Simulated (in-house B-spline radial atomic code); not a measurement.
# Bh²¹⁺: excited configurations

Wanted: excitation energies of Bh²¹⁺ as differences of total energies (ΔSCF).

Program: in-house B-spline radial atomic code version 1. Level of theory: Dirac-Hartree-Fock, average of configuration, Fermi nucleus, basis-set limit. These are calculated values, not measurements, unless marked.

### 1 What is computed

- element: bohrium (Z = 107)
- charge: +21
- electrons: 86
- configuration: [Xe] 4f14 5d10 5f6 6s2
- Hamiltonian: Dirac-Coulomb
- nucleus: Fermi, rms radius 5.973 fm

Outer shells as boxes (Hund's rule):

[Xe] 4f14 5d10 5f6 6s2
```
[Xe] core
4f [↑↓][↑↓][↑↓][↑↓][↑↓][↑↓][↑↓]
5d [↑↓][↑↓][↑↓][↑↓][↑↓]
5f [↑ ][↑ ][↑ ][↑ ][↑ ][↑ ][  ]
6s [↑↓]
```

The boxes draw the filling by Hund's rule, which heavy ions in jj coupling don't follow; these runs average over all states of the configuration.

The configuration is taken from the isoelectronic series, and need not be the lowest at this charge.

Settings of the run:

```ini
Z = 107
electrons = 86.0
configuration = [Xe] 4f14 5d10 5f6 6s2
hamiltonian = dirac
method = hf
spin_polarised = False
nucleus = fermi
rms_radius = 5.973322202599964
mass_number = 270
atomic_mass = 270.133366
speed_of_light = 137.035999084
```

The reference is known from an earlier run: -41616.014426 hartree in all. Up to eight levels, counted from the top:

```
orbital  occupation  energy (eV)  <r> (bohr)
  5s1/2           2     -1120.81      0.4938
  5p1/2           2     -1017.49      0.5041
  5p3/2           4      -854.21      0.5763
  5d3/2           4      -698.48      0.6049
  5d5/2           6      -673.16      0.6264
  6s1/2           2      -509.54      0.9144
  5f5/2     2.57143      -492.71      0.6890
  5f7/2     3.42857      -487.30      0.6994
```

### 2 Run with [Xe] 4f14 5d10 5f5 6s2 6g1

Settings: those of step 1 with these lines changed.

```diff
@@ -2,3 +2,3 @@
 electrons = 86.0
-configuration = [Xe] 4f14 5d10 5f6 6s2
+configuration = [Xe] 4f14 5d10 5f5 6s2 6g1
 hamiltonian = dirac
```

The program writes no log. Results of the run, from its result record (rounded, main fields):

```text
{
  "status": "converged",
  "scf [iteration, energy, orbital gradient]": [
    [1, -41544.8725584, 3.31],
    [2, -41599.1515021, 0.796],
    [3, -41605.3068773, 0.255],
    [4, -41605.865678, 0.0937],
    [5, -41605.9234504, 0.0265],
    [6, -41605.9312546, 0.00582],
    [7, -41605.9314059, 0.000114],
    [8, -41605.931406, 7.95e-06],
    [9, -41605.931406, 2.01e-07]
  ],
  "energy [hartree]": {"total": -41605.9314059, "kinetic": 56612.7226058, "nuclear": -111062.861151, "coulomb": 13439.0969485, "exact_exchange": -594.889809561},
  "breit [hartree]": {"gaunt": 74.01153, "retardation": -7.594093, "frequency_dependence": -2.072629},
  "qed [hartree]": {"self_energy": 68.25971, "uehling": -22.21515, "wichmann_kroll": 1.363772},
  "recoil [hartree]": 0.04334252,
  "total_with_corrections [hartree]": -41494.1349214,
  "orbitals [hartree, bohr; first row names the columns]": [
    ["name", "occ", "eps", "<r>"],
    ["1s1/2", 2.0, -6275.0375, 0.010697],
    ["2s1/2", 2.0, -1270.2958, 0.04393],
    ["2p1/2", 2.0, -1232.3861, 0.034604],
    ["2p3/2", 4.0, -923.82838, 0.047076],
    ["3s1/2", 2.0, -353.31748, 0.11563],
    ["3p1/2", 2.0, -335.6301, 0.10751],
    ["3p3/2", 4.0, -261.21157, 0.12964],
    ["3d3/2", 4.0, -234.18891, 0.11093],
    ["3d5/2", 6.0, -220.84064, 0.11711],
    ["4s1/2", 2.0, -113.27532, 0.24823],
    ["4p1/2", 2.0, -104.82112, 0.24443],
    ["4p3/2", 4.0, -83.720359, 0.2843],
    ["4d3/2", 4.0, -70.627369, 0.27635],
    ["4d5/2", 6.0, -67.034641, 0.28739],
    ["5s1/2", 2.0, -41.744342, 0.49298],
    ["5p1/2", 2.0, -37.938352, 0.50309],
    ["5p3/2", 4.0, -31.905495, 0.57469],
    ["4f5/2", 6.0, -49.827613, 0.26768],
    ["4f7/2", 8.0, -48.802479, 0.27284],
    ["5d3/2", 4.0, -26.15448, 0.6024],
    ["5d5/2", 6.0, -25.214905, 0.62352],
    ["5f5/2", 2.1429, -18.584008, 0.68283],
    ["5f7/2", 2.8571, -18.381383, 0.69289],
    ["6s1/2", 2.0, -19.078663, 0.90742],
    ["6g7/2", 0.44444, -7.866819, 1.6017],
    ["6g9/2", 0.55556, -7.8555661, 1.6055]
  ],
  "sum_r [bohr^k]": {"-1": 1038.527, "1": 28.52231, "2": 17.37631},
  "energy_minus_base [hartree]": 10.0830197,
  "energy_minus_base_with_corrections [hartree]": 10.0848091
}
```

It took 1.4 s on 1 thread, shared host.

energy_minus_base is the energy less that of the reference run.

### 3 [Xe] 4f14 5d10 5f5 6s2 10p1

Settings: those of step 2 with these lines changed.

```diff
@@ -2,3 +2,3 @@
 electrons = 86.0
-configuration = [Xe] 4f14 5d10 5f5 6s2 6g1
+configuration = [Xe] 4f14 5d10 5f5 6s2 10p1
 hamiltonian = dirac
```

From the record:

```text
{
  "status": "converged",
  "scf [iteration, energy, orbital gradient]": [
    [1, -41541.0673189, 3.31],
    [2, -41595.1880911, 0.809],
    [3, -41601.2592916, 0.255],
    [4, -41601.8131824, 0.092],
    [5, -41601.8700562, 0.0266],
    [6, -41601.8777972, 0.00576],
    [7, -41601.8779465, 0.00012],
    [8, -41601.8779465, 7.52e-06],
    [9, -41601.8779465, 2.01e-07]
  ],
  "energy [hartree]": {"total": -41601.8779465, "kinetic": 56609.2812289, "nuclear": -111018.343454, "coulomb": 13401.9657115, "exact_exchange": -594.781432994},
  "breit [hartree]": {"gaunt": 74.0168, "retardation": -7.594791, "frequency_dependence": -2.072831},
  "qed [hartree]": {"self_energy": 68.26091, "uehling": -22.21541, "wichmann_kroll": 1.363789},
  "recoil [hartree]": 0.04333811,
  "total_with_corrections [hartree]": -41490.0761435,
  "orbitals [hartree, bohr; first row names the columns]": [
    ["name", "occ", "eps", "<r>"],
    ["1s1/2", 2.0, -6275.4572, 0.010697],
    ["2s1/2", 2.0, -1270.7234, 0.04393],
    ["2p1/2", 2.0, -1232.8119, 0.034604],
    ["2p3/2", 4.0, -924.25674, 0.047077],
    ["3s1/2", 2.0, -353.75728, 0.11563],
    ["3p1/2", 2.0, -336.06869, 0.10751],
    ["3p3/2", 4.0, -261.65346, 0.12964],
    ["3d3/2", 4.0, -234.62782, 0.11094],
    ["3d5/2", 6.0, -221.28052, 0.11712],
    ["4s1/2", 2.0, -113.72889, 0.24823],
    ["4p1/2", 2.0, -105.27406, 0.24443],
    ["4p3/2", 4.0, -84.173767, 0.28429],
    ["4d3/2", 4.0, -71.07929, 0.27634],
    ["4d5/2", 6.0, -67.486562, 0.28738],
    ["5s1/2", 2.0, -42.182443, 0.49273],
    ["5p1/2", 2.0, -38.374233, 0.50278],
    ["5p3/2", 4.0, -32.330569, 0.57418],
    ["4f5/2", 6.0, -50.277621, 0.26766],
    ["4f7/2", 8.0, -49.252597, 0.27282],
    ["5d3/2", 4.0, -26.573579, 0.60168],
    ["5d5/2", 6.0, -25.631023, 0.6227],
    ["5f5/2", 2.1429, -18.990362, 0.6812],
    ["5f7/2", 2.8571, -18.786377, 0.6912],
    ["6s1/2", 2.0, -19.454247, 0.9053],
    ["10p1/2", 0.33333, -3.9351277, 4.17],
    ["10p3/2", 0.66667, -3.738512, 4.3908]
  ],
  "sum_r [bohr^k]": {"-1": 1038.111, "1": 31.21176, "2": 35.11884},
  "energy_minus_base [hartree]": 14.1364791,
  "energy_minus_base_with_corrections [hartree]": 14.1435869
}
```

Wall time 2.1 s (1 thread, shared host).

Radial density 4πr²n(r) and radial functions P(r) = rR(r):

```
r (bohr)      4πr²n    5f7/2   10p3/2
 0.00163      89.68   0.0000   0.0027
 0.00264      133.0   0.0000   0.0061
 0.00428      172.5   0.0000   0.0136
 0.00692      184.7   0.0001   0.0283
  0.0112      164.2   0.0006   0.0534
  0.0181      164.7   0.0035   0.0840
  0.0294      211.1   0.0180   0.0911
  0.0475      189.3   0.0774   0.0199
  0.0769      198.8   0.2637  -0.1089
   0.124      182.8   0.6185  -0.0632
   0.202      158.6   0.7780   0.1656
   0.326      102.5  -0.0144  -0.0579
   0.528      59.24  -1.2299  -0.1393
   0.855      21.19  -1.0922   0.2798
    1.38      1.101  -0.2420  -0.3476
    2.24     0.1075  -0.0070   0.3687
    3.62    0.03512   0.0000  -0.2294
    5.87     0.1786   0.0000   0.4523
    9.49  6.545e-06   0.0000   0.0031
    15.4  1.858e-08   0.0000   0.0001
```

On the record's full grid the radial density has clear maxima near r = 0.0069, 0.037, 0.098, 0.20, 2.9, 4.6 bohr.

### 4 Configuration [Xe] 4f13 5d10 5f6 6s2 7p1

Settings: those of step 3 with these lines changed.

```diff
@@ -2,3 +2,3 @@
 electrons = 86.0
-configuration = [Xe] 4f14 5d10 5f5 6s2 10p1
+configuration = [Xe] 4f13 5d10 5f6 6s2 7p1
 hamiltonian = dirac
```

From the record:

```text
{
  "status": "converged",
  "scf [iteration, energy, orbital gradient]": [
    [1, -41508.6507744, 3.38],
    [2, -41569.096642, 0.948],
    [3, -41577.0266672, 0.292],
    [4, -41577.7404503, 0.0986],
    [5, -41577.8087887, 0.0318],
    [6, -41577.8192798, 0.00505],
    [7, -41577.8193984, 0.000116],
    [8, -41577.8193984, 7.6e-06],
    [9, -41577.8193984, 2.02e-07]
  ],
  "energy [hartree]": {"total": -41577.8193984, "kinetic": 56590.9079142, "nuclear": -110934.121445, "coulomb": 13356.2478245, "exact_exchange": -590.853691769},
  "breit [hartree]": {"gaunt": 74.01417, "retardation": -7.596886, "frequency_dependence": -2.074611},
  "qed [hartree]": {"self_energy": 68.27365, "uehling": -22.21834, "wichmann_kroll": 1.363974},
  "recoil [hartree]": 0.04335428,
  "total_with_corrections [hartree]": -41466.0140984,
  "orbitals [hartree, bohr; first row names the columns]": [
    ["name", "occ", "eps", "<r>"],
    ["1s1/2", 2.0, -6276.2814, 0.010697],
    ["2s1/2", 2.0, -1271.6309, 0.043932],
    ["2p1/2", 2.0, -1233.6996, 0.034606],
    ["2p3/2", 4.0, -925.17281, 0.047079],
    ["3s1/2", 2.0, -354.73315, 0.11562],
    ["3p1/2", 2.0, -337.03997, 0.1075],
    ["3p3/2", 4.0, -262.60913, 0.12961],
    ["3d3/2", 4.0, -235.5833, 0.11091],
    ["3d5/2", 6.0, -222.2355, 0.11708],
    ["4s1/2", 2.0, -114.39125, 0.24773],
    ["4p1/2", 2.0, -105.93588, 0.24387],
    ["4p3/2", 4.0, -84.705579, 0.28343],
    ["4d3/2", 4.0, -71.609043, 0.27528],
    ["4d5/2", 6.0, -67.984385, 0.2862],
    ["5s1/2", 2.0, -42.241191, 0.49009],
    ["5p1/2", 2.0, -38.423442, 0.49976],
    ["5p3/2", 4.0, -32.284465, 0.57063],
    ["4f5/2", 5.5714, -50.928104, 0.26577],
    ["4f7/2", 7.4286, -49.890272, 0.27082],
    ["5d3/2", 4.0, -26.513988, 0.59713],
    ["5d5/2", 6.0, -25.552156, 0.61802],
    ["5f5/2", 2.5714, -18.844209, 0.67413],
    ["5f7/2", 3.4286, -18.633249, 0.68416],
    ["6s1/2", 2.0, -19.222987, 0.90167],
    ["7p1/2", 0.33333, -10.554355, 1.5559],
    ["7p3/2", 0.66667, -9.6964329, 1.6944]
  ],
  "sum_r [bohr^k]": {"-1": 1037.324, "1": 28.79486, "2": 17.64989},
  "energy_minus_base [hartree]": 38.1950273,
  "energy_minus_base_with_corrections [hartree]": 38.2056321
}
```

It took 1.2 s on 1 thread, shared host.

### 5 Run with [Xe] 4f14 5d9 5f6 6s2 7g1

Settings: those of step 4 with these lines changed.

```diff
@@ -2,3 +2,3 @@
 electrons = 86.0
-configuration = [Xe] 4f13 5d10 5f6 6s2 7p1
+configuration = [Xe] 4f14 5d9 5f6 6s2 7g1
 hamiltonian = dirac
```

From the record:

```text
{
  "status": "converged",
  "scf [iteration, energy, orbital gradient]": [
    [1, -41534.7037167, 3.31],
    [2, -41589.5393786, 0.878],
    [3, -41595.9987927, 0.273],
    [4, -41596.5797037, 0.0927],
    [5, -41596.6386422, 0.0293],
    [6, -41596.6468092, 0.00561],
    [7, -41596.6469438, 0.000107],
    [8, -41596.6469438, 8.03e-06],
    [9, -41596.6469438, 2.14e-07]
  ],
  "energy [hartree]": {"total": -41596.6469438, "kinetic": 56602.8157759, "nuclear": -111016.908905, "coulomb": 13410.8023961, "exact_exchange": -593.356210992},
  "breit [hartree]": {"gaunt": 73.98835, "retardation": -7.590491, "frequency_dependence": -2.072479},
  "qed [hartree]": {"self_energy": 68.26026, "uehling": -22.21576, "wichmann_kroll": 1.363809},
  "recoil [hartree]": 0.04333904,
  "total_with_corrections [hartree]": -41484.8699154,
  "orbitals [hartree, bohr; first row names the columns]": [
    ["name", "occ", "eps", "<r>"],
    ["1s1/2", 2.0, -6275.4732, 0.010697],
    ["2s1/2", 2.0, -1270.7069, 0.043929],
    ["2p1/2", 2.0, -1232.8056, 0.034603],
    ["2p3/2", 4.0, -924.23371, 0.047075],
    ["3s1/2", 2.0, -353.65819, 0.11562],
    ["3p1/2", 2.0, -335.97657, 0.1075],
    ["3p3/2", 4.0, -261.54903, 0.12963],
    ["3d3/2", 4.0, -234.53476, 0.11093],
    ["3d5/2", 6.0, -221.18286, 0.11711],
    ["4s1/2", 2.0, -113.59819, 0.24823],
    ["4p1/2", 2.0, -105.14245, 0.24443],
    ["4p3/2", 4.0, -84.042852, 0.28428],
    ["4d3/2", 4.0, -70.943544, 0.27664],
    ["4d5/2", 6.0, -67.350342, 0.28772],
    ["5s1/2", 2.0, -42.007019, 0.49247],
    ["5p1/2", 2.0, -38.184894, 0.50248],
    ["5p3/2", 4.0, -32.132293, 0.57398],
    ["4f5/2", 6.0, -50.153452, 0.2676],
    ["4f7/2", 8.0, -49.128213, 0.27276],
    ["5d3/2", 3.6, -26.438857, 0.6011],
    ["5d5/2", 5.4, -25.49711, 0.62202],
    ["5f5/2", 2.5714, -18.801762, 0.68109],
    ["5f7/2", 3.4286, -18.596899, 0.69106],
    ["6s1/2", 2.0, -19.280576, 0.90553],
    ["7g7/2", 0.44444, -5.6746488, 2.426],
    ["7g9/2", 0.55556, -5.6673825, 2.4299]
  ],
  "sum_r [bohr^k]": {"-1": 1038.098, "1": 29.38951, "2": 21.23251},
  "energy_minus_base [hartree]": 19.3674818,
  "energy_minus_base_with_corrections [hartree]": 19.349815
}
```

Run time: 1.4 s. Hardware: 1 thread, shared host.

### 6 [Xe] 4f14 5d9 5f6 6s2 6f1

Settings: those of step 5 with these lines changed.

```diff
@@ -2,3 +2,3 @@
 electrons = 86.0
-configuration = [Xe] 4f14 5d9 5f6 6s2 7g1
+configuration = [Xe] 4f14 5d9 5f6 6s2 6f1
 hamiltonian = dirac
```

From the record:

```text
{
  "status": "converged",
  "scf [iteration, energy, orbital gradient]": [
    [1, -41539.968984, 3.31],
    [2, -41593.9955609, 0.876],
    [3, -41600.6937573, 0.269],
    [4, -41601.2912797, 0.0904],
    [5, -41601.3513903, 0.0289],
    [6, -41601.3597174, 0.00568],
    [7, -41601.3598581, 8.95e-05],
    [8, -41601.3598581, 6.39e-06],
    [9, -41601.3598581, 2.03e-07]
  ],
  "energy [hartree]": {"total": -41601.3598581, "kinetic": 56607.2820443, "nuclear": -111052.285235, "coulomb": 13437.1342294, "exact_exchange": -593.49089636},
  "breit [hartree]": {"gaunt": 73.99009, "retardation": -7.590843, "frequency_dependence": -2.072404},
  "qed [hartree]": {"self_energy": 68.25936, "uehling": -22.21551, "wichmann_kroll": 1.363794},
  "recoil [hartree]": 0.04334429,
  "total_with_corrections [hartree]": -41489.5820246,
  "orbitals [hartree, bohr; first row names the columns]": [
    ["name", "occ", "eps", "<r>"],
    ["1s1/2", 2.0, -6275.14, 0.010697],
    ["2s1/2", 2.0, -1270.3696, 0.043929],
    ["2p1/2", 2.0, -1232.4694, 0.034603],
    ["2p3/2", 4.0, -923.89618, 0.047075],
    ["3s1/2", 2.0, -353.32344, 0.11562],
    ["3p1/2", 2.0, -335.64135, 0.1075],
    ["3p3/2", 4.0, -261.21728, 0.12964],
    ["3d3/2", 4.0, -234.20078, 0.11094],
    ["3d5/2", 6.0, -220.84957, 0.11711],
    ["4s1/2", 2.0, -113.28682, 0.24825],
    ["4p1/2", 2.0, -104.8306, 0.24445],
    ["4p3/2", 4.0, -83.736338, 0.28431],
    ["4d3/2", 4.0, -70.635643, 0.27668],
    ["4d5/2", 6.0, -67.043722, 0.28776],
    ["5s1/2", 2.0, -41.718537, 0.49258],
    ["5p1/2", 2.0, -37.897547, 0.50261],
    ["5p3/2", 4.0, -31.849047, 0.57418],
    ["4f5/2", 6.0, -49.843866, 0.26765],
    ["4f7/2", 8.0, -48.819318, 0.27281],
    ["5d3/2", 3.6, -26.15791, 0.6014],
    ["5d5/2", 5.4, -25.217298, 0.62237],
    ["5f5/2", 2.5714, -18.527749, 0.68133],
    ["5f7/2", 3.4286, -18.323607, 0.69133],
    ["6s1/2", 2.0, -19.024807, 0.90736],
    ["6f5/2", 0.42857, -10.428592, 1.3514],
    ["6f7/2", 0.57143, -10.353039, 1.3632]
  ],
  "sum_r [bohr^k]": {"-1": 1038.429, "1": 28.33048, "2": 16.56714},
  "energy_minus_base [hartree]": 14.6545675,
  "energy_minus_base_with_corrections [hartree]": 14.6377058
}
```

It took 1.3 s on 1 thread, shared host.

### 7 The excitation energies

| net move | configuration | energy above the reference (eV) | with Breit, QED, recoil (eV) | largest <r> (bohr) |
| --- | --- | --- | --- | --- |
| 5f → 6g | [Xe] 4f14 5d10 5f5 6s2 6g1 | 274.37 | 274.42 | 1.61 |
| 5f → 10p | [Xe] 4f14 5d10 5f5 6s2 10p1 | 384.67 | 384.87 | 4.39 |
| 5d → 6f | [Xe] 4f14 5d9 5f6 6s2 6f1 | 398.77 | 398.31 | 1.36 |
| 5d → 7g | [Xe] 4f14 5d9 5f6 6s2 7g1 | 527.02 | 526.54 | 2.43 |
| 4f → 7p | [Xe] 4f13 5d10 5f6 6s2 7p1 | 1039.34 | 1039.63 | 1.69 |

Quantum defects of the promoted electron, δ = n − ζ/√(−2ε) with ζ = 22 and ε its orbital energy in hartree:

| promotion | δ |
| --- | --- |
| 5f → 10p | 2.024 |
| 5d → 7g | 0.467 |
| 4f → 7p | 2.076 |

**Reading.** The energies run from 274.37 eV (5f → 6g) to 1039.34 eV (4f → 7p). Koopmans' estimate of the ionisation threshold is 487.30 eV; 2 configurations exceed it by over 2 % and could autoionise. Two partly filled shells share a symmetry and can mix in the average, which may lower the energy, for: 5d → 6f; 4f → 7p. These are averages over configurations, without correlation, not spectroscopic levels.
